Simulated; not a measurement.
**BiSb: response to strain**

BiSb is deformed so: z strained by -3 % at fixed volume. What stress and forces result, by LAPW, PAW and all-electron datasets made for the crystal?

Program: an electronic-structure code. Level of theory: DFT PBE, scalar-relativistic. These are calculated values, not measurements.

1 further run of the same task is left out (set aside as unsound or not needed).

**1. Starting point**

The structure is cubic, space group F-43m (No. 216). Conventional cell: a = 7.138 Å, b = 7.138 Å, c = 7.138 Å, α = 90.00°, β = 90.00°, γ = 90.00°. Bi (site symmetry -43m) has 4 Sb at 3.09 Å as nearest neighbours. Sb (site symmetry -43m) has 4 Bi at 3.09 Å as nearest neighbours.

Structure file:

```cif
data_structure
_symmetry_space_group_name_H-M 'F-43m'
_symmetry_Int_Tables_number 216
_cell_length_a 7.1383
_cell_length_b 7.1383
_cell_length_c 7.1383
_cell_angle_alpha 90.000
_cell_angle_beta 90.000
_cell_angle_gamma 90.000
_cell_volume 363.73
loop_
_atom_site_label
_atom_site_type_symbol
_atom_site_symmetry_multiplicity
_atom_site_Wyckoff_symbol
_atom_site_fract_x
_atom_site_fract_y
_atom_site_fract_z
_atom_site_occupancy
Bi1 Bi 4 a 0.00000 0.00000 0.00000 1
Sb1 Sb 4 d 0.25000 0.25000 0.75000 1
```

The file gives the conventional cell by its symmetry; the runs use the cell typed in the input.

Atoms are numbered in the order of the input: Bi1, Sb2.

**2. The deformed structure**

Space group F-43m before, I-4m2 after.

**3. All-electron LAPW**

The input, input.yaml:

```yaml
crystal:
  lattice:
    - [0.0, 3.623920305, 3.4620731497]
    - [3.623920305, 0.0, 3.4620731497]
    - [3.623920305, 3.623920305, 0.0]
  atoms:
    - { symbol: Bi, position: [0.0, 0.0, 0.0] }
    - { symbol: Sb, position: [0.25, 0.25, 0.25] }
kpoints:
  mp_grid: { grid: [10, 10, 10] }
scf:
  occupations: { method: fermi_dirac, width: 0.08 }
hamiltonian:
  xc: pbe
  pseudopotentials: { kind: all_electron, lapw: { basis_error: 0.001 } }
output:
  forces: true
  stress: true
  eigenvalues: true
```

Standard output:

```text
LAPW: plane waves up to 7.288 Å⁻¹, error target 1.0e-3 eV per atom; small_component_spin mean_spin; Sb in spheres of 1.526 Å, 23 of its electrons in bands, Dirac shells []; Bi in spheres of 1.567 Å, 37 of its electrons in bands, Dirac shells []
Engine: dft
Pseudopotentials: kind: all_electron
Pseudopotential: Bi, LAPW, valence charge 37, Koelling and Harmon's equation, gaussian nucleus
Pseudopotential: Sb, LAPW, valence charge 23, Koelling and Harmon's equation, gaussian nucleus
Functional definition: PBE
  parameter kappa = 0.804
  parameter beta = 0.06672455060314922
  exchange = pbe_x(kappa = kappa, mu = beta*pi^2/3)
  correlation = pbe_c(beta = beta)
Crystal: 2 atoms, lattice volume = 90.933 Å³
Basis set: ecut = 202.35975131511952 eV, 585 PW (Γ), exchange–correlation at level 2
Bands: 36, of which v1, the nominal top of the filled ones, is band 30 counted from 1 (29 counted from 0)
Symmetry: 8 space group operations
Space group: I-4m2 (ITA 119), of the structure as read, at distance tolerance 4.5e-5 Å
k-points: 102 of 1000 (time reversal used)
Non-local potential: Bi, projectors of the file, none
Non-local potential: Sb, projectors of the file, none
Initial density: superposition of atomic densities (chi_scale 0.1, normalization cell, long waves kept (reshape's long-wave potential 0.00 eV rms))
Initial wavefunctions: plane waves of lowest kinetic energy (no species holds an atomic orbital)
Functional: x = pbe(κ = 0.804, μ = 0.2195149727645171), c = pbe(β = 0.06672455060314922)
iter 1 solved again at ethr=4.59e-4 eV; its pass at ethr=1.00e-1 eV (dr2=2.76e-1 eV) is discarded
SCF iter   1: F=—  HF=-762073.778086 eV  |F-HF|=—  |Δ(HF+E_count)|=         —  Δρ=1.23e-2  dr2=2.76e-1  ethr=4.59e-4  ⟨swp⟩=2.7  Hψ=23074  notcnv=0
preconditioner: auto → none  [metal: Δε(μ)=0.043 eV  Ē_g=9.394 eV  σ=0.080 eV  W_gap=0.13  n_scr=26 (ndim 8)  ℏωp=12.3 eV  f_vac=0.298  D(μ)=0.92/eV (n_scr^D=0)  sad-step TF]
SCF iter   2: F=—  HF=-762073.743033 eV  |F-HF|=—  |Δ(HF+E_count)|=   3.51e-2  Δρ=8.02e-3  dr2=1.16e-1  ethr=4.59e-4  ⟨swp⟩=2.0  Hψ=10961  notcnv=0
iter 3 solved again at ethr=2.38e-6 eV; its pass at ethr=1.93e-4 eV (dr2=1.43e-3 eV) is discarded
SCF iter   3: F=—  HF=-762073.728251 eV  |F-HF|=—  |Δ(HF+E_count)|=   1.48e-2  Δρ=1.21e-3  dr2=1.42e-3  ethr=2.38e-6  ⟨swp⟩=2.0  Hψ=18862  notcnv=0
SCF iter   4: F=—  HF=-762073.729084 eV  |F-HF|=—  |Δ(HF+E_count)|=   8.32e-4  Δρ=3.95e-4  dr2=3.39e-4  ethr=2.37e-6  ⟨swp⟩=3.0  Hψ=11269  notcnv=0
SCF iter   5: F=—  HF=-762073.728163 eV  |F-HF|=—  |Δ(HF+E_count)|=   9.21e-4  Δρ=1.09e-4  dr2=1.23e-5  ethr=5.65e-7  ⟨swp⟩=2.7  Hψ=11050  notcnv=0
SCF iter   6: F=—  HF=-762073.728175 eV  |F-HF|=—  |Δ(HF+E_count)|=   1.19e-5  Δρ=2.69e-5  dr2=1.39e-6  ethr=2.04e-8  ⟨swp⟩=3.0  Hψ=11312  notcnv=0
SCF iter   7: F=—  HF=-762073.728175 eV  |F-HF|=—  |Δ(HF+E_count)|=   6.50e-7  Δρ=8.64e-6  dr2=1.66e-7  ethr=2.32e-9  ⟨swp⟩=3.0  Hψ=11313  notcnv=0
SCF iter   8: F=-762073.728175 eV  HF=-762073.728175 eV  |F-HF|=2.68e-9  |Δ(HF+E_count)|=   1.16e-8  Δρ=1.89e-6  dr2=8.32e-9  ethr=2.77e-10  ⟨swp⟩=3.0  Hψ=11161  notcnv=0
SCF 1 converged in 8 iterations: F = -762073.728175 eV  dr2 = 8.32e-9
SCF converged after 8 iterations
Free energy (F): -762073.728175 eV
Harris-Foulkes:  -762073.728175 eV  (|F-HF|=2.68e-9)
Internal energy: -762073.706346 eV  (E = F + TS)
E sigma→0 (E₀):  -762073.717261 eV
Entropy (-TS):   -0.021829 eV (-10.915 meV/atom)
Fermi energy:    8.212062 eV
--- Per-component energies (eV) ---
  E_band       = -3879.778668
  E_kinetic    = 863905.697369
  E_xc         = -15447.783462
  E_electrostatic = -1610531.620253  (all electrons and nuclei)
  E_smearing   = -0.021829  (= −TS)
  E_closure    = 0.000000  (closes the sum)
  E_atoms      = -762066.171383  (free atoms, spherical and without spin; not in F)
  Σ components = -762073.728175   (vs F -762073.728175, Δ=0.00e0)
  Basis errors (estimates in eV, not in F): energy 4.4e-4 per atom: plane waves 4.0e-4 (2.3e-4 summed), levels above the bands 2.0e-39, relativity 6.0e-8, radial functions 4.0e-5, core shells 1.8e-8; eigenvalues (radial functions only) 7.3e-7; not estimated: angular momenta, meshes, grids; target (lapw.basis_error) 1.0e-3; muffin-tin radii Sb 1.526 Å, Bi 1.567 Å
--- Forces (eV/Å), atoms counted from 1 ---
  atom   1  Bi     0.00000000     0.00000000     0.00000000
  atom   2  Sb    -0.00000000     0.00000000     0.00000000
  max |Σ_I F_I| component: 2.78e-17 eV/Å
--- Stress (GPa, compression-positive) ---
        0.019351       0.000000      -0.000000
        0.000000       0.019351       0.000000
       -0.000000       0.000000      -0.055430
  P = ⅓ Tr σ = -0.0056 GPa (-0.056 kbar)
--- Band table (eV; the first three rows and the last of 102) ---
  k-point 0: bands = ["-145.0553", "-140.1867", "-140.1867", "-140.1840", "-140.1837", "-140.1822", "-140.1822", "-140.1817", "-135.8536", "-88.8234", "-88.8234", "-88.8146", "-83.3108", "-83.3108", "-83.3037", "-20.6303", "-20.6237", "-20.6224", "-20.6224", "-20.6131", "-14.6866", "-14.6806", "-14.6806", "-14.6740", "-14.6645", "-3.8164", "1.7286", "6.6482", "6.6482", "6.8903", "8.8289", "9.0158", "9.0158", "11.8747", "14.6554", "15.1710"]
  k-point 1: bands = ["-145.0553", "-140.1867", "-140.1867", "-140.1840", "-140.1837", "-140.1822", "-140.1822", "-140.1817", "-135.8536", "-88.8234", "-88.8234", "-88.8146", "-83.3108", "-83.3108", "-83.3037", "-20.6303", "-20.6237", "-20.6224", "-20.6224", "-20.6131", "-14.6866", "-14.6806", "-14.6804", "-14.6740", "-14.6646", "-3.7587", "1.5400", "6.5398", "6.5858", "6.7809", "8.9570", "9.1627", "9.1821", "12.2409", "14.3290", "14.6876"]
  k-point 2: bands = ["-145.0553", "-140.1867", "-140.1867", "-140.1840", "-140.1837", "-140.1822", "-140.1822", "-140.1817", "-135.8536", "-88.8234", "-88.8234", "-88.8146", "-83.3108", "-83.3108", "-83.3037", "-20.6303", "-20.6236", "-20.6224", "-20.6223", "-20.6130", "-14.6865", "-14.6804", "-14.6798", "-14.6739", "-14.6646", "-3.5940", "1.0649", "6.3039", "6.4019", "6.5304", "9.3214", "9.4804", "9.6858", "13.0085", "14.0859", "14.3379"]
  k-point 101: bands = ["-145.0553", "-140.1867", "-140.1867", "-140.1840", "-140.1837", "-140.1822", "-140.1822", "-140.1817", "-135.8536", "-88.8234", "-88.8234", "-88.8146", "-83.3108", "-83.3108", "-83.3037", "-20.6307", "-20.6230", "-20.6219", "-20.6219", "-20.6131", "-14.6923", "-14.6754", "-14.6754", "-14.6732", "-14.6664", "-2.5233", "-0.7605", "5.0252", "5.0252", "7.6091", "7.8552", "12.4843", "12.4843", "14.1532", "14.6168", "16.6543"]
```

Run time: 75 s. Hardware: 1 thread, shared host.

Result: pressure -0.01 GPa; no gap.

**4. Frozen-core PAW**

Changes to input.yaml since step 3:

```diff
@@ -14,3 +14,3 @@
   xc: pbe
-  pseudopotentials: { kind: all_electron, lapw: { basis_error: 0.001 } }
+  pseudopotentials: { kind: paw }
 output:
@@ -19 +19,2 @@
   eigenvalues: true
+  efg: { contact_densities: true }
```

Standard output:

```text
Sb, Bi: output.efg is read without spin–orbit coupling, which moves field gradients at and beside such atoms by some per cent and up to a factor of two; PAW files take it under magnetization.noncollinear and magnetization.spin_orbit
[... 1 set-up line as earlier in the session ...]
Pseudopotentials: kind: paw
Pseudopotential: Bi, paw, valence charge 15, recommended cutoff 420 eV (normal)
Pseudopotential: Sb, paw, valence charge 15, recommended cutoff 420 eV (normal)
[... 5 set-up lines as earlier in the session ...]
Crystal: 2 atoms, lattice volume = 90.933 Å³
Basis set: ecut = 420 eV, 1779 PW (Γ), exchange–correlation on 72×72×72 points (8 copies of the dense FFT grid, shifted against one another)
Bands: 19, of which v1, the nominal top of the filled ones, is band 15 counted from 1 (14 counted from 0)
[... 2 set-up lines as earlier in the session ...]
k-points: 102 of 1000 (time reversal used)
Non-local potential: Bi, projectors of the file, l = 0: 2, l = 1: 2, l = 2: 2, l = 3: 2
Non-local potential: Sb, projectors of the file, l = 0: 2, l = 1: 2, l = 2: 2, l = 3: 2
PAW form: soft (Blöchl's): semilocal exchange-correlation on the pseudo side does not see the compensation charge
PAW one-centre angular grid: Bi, 590 points (default); XC on 64 Gauss nodes
PAW one-centre angular grid: Sb, 590 points (default); XC on 64 Gauss nodes
Initial density: superposition of atomic densities (neutral atoms: chi_scale 0, normalization atom), corrected by the library's trained network
Initial wavefunctions: pseudopotential atomic-orbital guess
[... 1 set-up line as earlier in the session ...]
SCF iter   1: F=—  HF=-18880.599368 eV  |F-HF|=—  |Δ(HF+E_count)|=         —  Δρ=1.16e-3  dr2=2.04e-3  ethr=1.77e-3  ⟨swp⟩=6.3  Hψ=10114  notcnv=0
preconditioner: auto → Kerker (q_TF=auto, 2.268 Å⁻¹)  [metal: Δε(μ)=0.029 eV  Ē_g=8.099 eV  σ=0.080 eV  W_gap=0.09  n_scr=14 (ndim 8)  ℏωp=12.3 eV  f_vac=0.150  D(μ)=1.03/eV (n_scr^D=0)]
SCF iter   2: F=—  HF=-18880.597988 eV  |F-HF|=—  |Δ(HF+E_count)|=   1.38e-3  Δρ=6.37e-4  dr2=6.45e-4  ethr=6.81e-6  ⟨swp⟩=2.1  Hψ=4302  notcnv=0
preconditioner: auto → none  [metal: Δε(μ)=0.030 eV  Ē_g=8.095 eV  σ=0.080 eV  W_gap=0.09  n_scr=14 (ndim 8)  ℏωp=12.3 eV  f_vac=0.151  D(μ)=1.03/eV (n_scr^D=0)]
SCF iter   3: F=—  HF=-18880.598164 eV  |F-HF|=—  |Δ(HF+E_count)|=   1.76e-4  Δρ=2.65e-4  dr2=6.51e-5  ethr=2.15e-6  ⟨swp⟩=3.0  Hψ=3648  notcnv=0
SCF iter   4: F=—  HF=-18880.598167 eV  |F-HF|=—  |Δ(HF+E_count)|=   2.63e-6  Δρ=1.23e-4  dr2=2.73e-5  ethr=2.17e-7  ⟨swp⟩=2.0  Hψ=2974  notcnv=0
SCF iter   5: F=—  HF=-18880.598162 eV  |F-HF|=—  |Δ(HF+E_count)|=   4.68e-6  Δρ=7.44e-5  dr2=3.37e-6  ethr=9.09e-8  ⟨swp⟩=2.1  Hψ=2299  notcnv=0
SCF iter   6: F=—  HF=-18880.598161 eV  |F-HF|=—  |Δ(HF+E_count)|=   5.59e-7  Δρ=3.23e-5  dr2=6.74e-7  ethr=1.12e-8  ⟨swp⟩=2.0  Hψ=3480  notcnv=0
SCF iter   7: F=—  HF=-18880.598161 eV  |F-HF|=—  |Δ(HF+E_count)|=   2.40e-7  Δρ=1.66e-5  dr2=1.74e-7  ethr=2.25e-9  ⟨swp⟩=2.2  Hψ=3489  notcnv=0
SCF iter   8: F=-18880.598161 eV  HF=-18880.598161 eV  |F-HF|=1.09e-8  |Δ(HF+E_count)|=   8.98e-8  Δρ=4.15e-6  dr2=1.02e-8  ethr=3.33e-10  ⟨swp⟩=5.3  Hψ=7877  notcnv=0
SCF 1 converged in 8 iterations: F = -18880.598161 eV  dr2 = 1.02e-8
SCF converged after 8 iterations
Free energy (F): -18880.598161 eV
Harris-Foulkes:  -18880.598161 eV  (|F-HF|=1.09e-8)
Internal energy: -18880.576316 eV  (E = F + TS)
E sigma→0 (E₀):  -18880.587238 eV
Entropy (-TS):   -0.021846 eV (-10.923 meV/atom)
Fermi energy:    5.926540 eV
--- Per-component energies (eV) ---
  E_band       = -391.113998
  E_kinetic    = 507.517779
  E_local      = -3873.020214  (includes V_loc(G=0)·N_el)
  E_nonlocal   = 921.378923
  E_hartree    = 1535.584224
  E_xc         = -288.698349
  E_vxc        = -238.899866  (∫ρ·V_xc dr)
  E_paw        = -15237.605904  (= ΣΔE_a)
  E_vpaw       = -779.264778  (= ΣTr[D̂ρ^β])
  E_aug_tail   = -0.000435  (compensation charges beyond the density's cutoff)
  E_ewald      = -2445.732340
  E_smearing   = -0.021846  (= −TS)
  E_closure    = -0.000000  (closes the sum)
  Σ components = -18880.598161   (vs F -18880.598161, Δ=0.00e0)
--- Forces (eV/Å), atoms counted from 1 ---
  atom   1  Bi    -0.00000000     0.00000000    -0.00000000
  atom   2  Sb     0.00000000    -0.00000000     0.00000000
  max |Σ_I F_I| component: 2.22e-16 eV/Å
--- Stress (GPa, compression-positive) ---
        0.008412       0.000000      -0.000000
        0.000000       0.008412       0.000000
       -0.000000       0.000000      -0.065176
  P = ⅓ Tr σ = -0.0161 GPa (-0.161 kbar)
--- PAW observables at the nuclei: V_zz in 10²¹ V/m², potentials from the cell's mean, atoms counted from 1 ---
  atom   1  Bi V_zz =    -5.879756   η = 0.0000   by run symmetry: allowed
            electrostatic potential = -17825.426985 V   contact ρ = 17906478.935717 e/Å³
  atom   2  Sb V_zz =    -2.439017   η = 0.0000   by run symmetry: allowed
            electrostatic potential = -8405.708780 V   contact ρ = 1350122.721138 e/Å³
--- Band table (eV; the first three rows and the last of 102) ---
  k-point 0: bands = ["-22.9128", "-22.9062", "-22.9040", "-22.9040", "-22.8944", "-16.9703", "-16.9635", "-16.9635", "-16.9576", "-16.9472", "-6.1020", "-0.5568", "4.3631", "4.3631", "4.6054", "6.5440", "6.7305", "6.7305", "9.5884"]
  k-point 1: bands = ["-22.9128", "-22.9062", "-22.9040", "-22.9040", "-22.8944", "-16.9702", "-16.9635", "-16.9633", "-16.9576", "-16.9472", "-6.0443", "-0.7454", "4.2547", "4.3007", "4.4960", "6.6720", "6.8774", "6.8968", "9.9548"]
  k-point 2: bands = ["-22.9128", "-22.9061", "-22.9040", "-22.9039", "-22.8944", "-16.9701", "-16.9633", "-16.9627", "-16.9575", "-16.9473", "-5.8796", "-1.2204", "4.0189", "4.1168", "4.2455", "7.0363", "7.1951", "7.4004", "10.7229"]
  k-point 101: bands = ["-22.9131", "-22.9055", "-22.9035", "-22.9035", "-22.8945", "-16.9759", "-16.9583", "-16.9583", "-16.9567", "-16.9490", "-4.8084", "-3.0459", "2.7403", "2.7403", "5.3241", "5.5695", "10.1996", "10.1996", "11.8685"]
```

Wall time 20 s (1 thread, shared host).

This run gives: pressure -0.02 GPa; no gap; Vzz Bi1 -5.88 (η = 0.00), Sb2 -2.44 (η = 0.00) (10²¹ V/m²).

(Continued in part 2 of 2.)
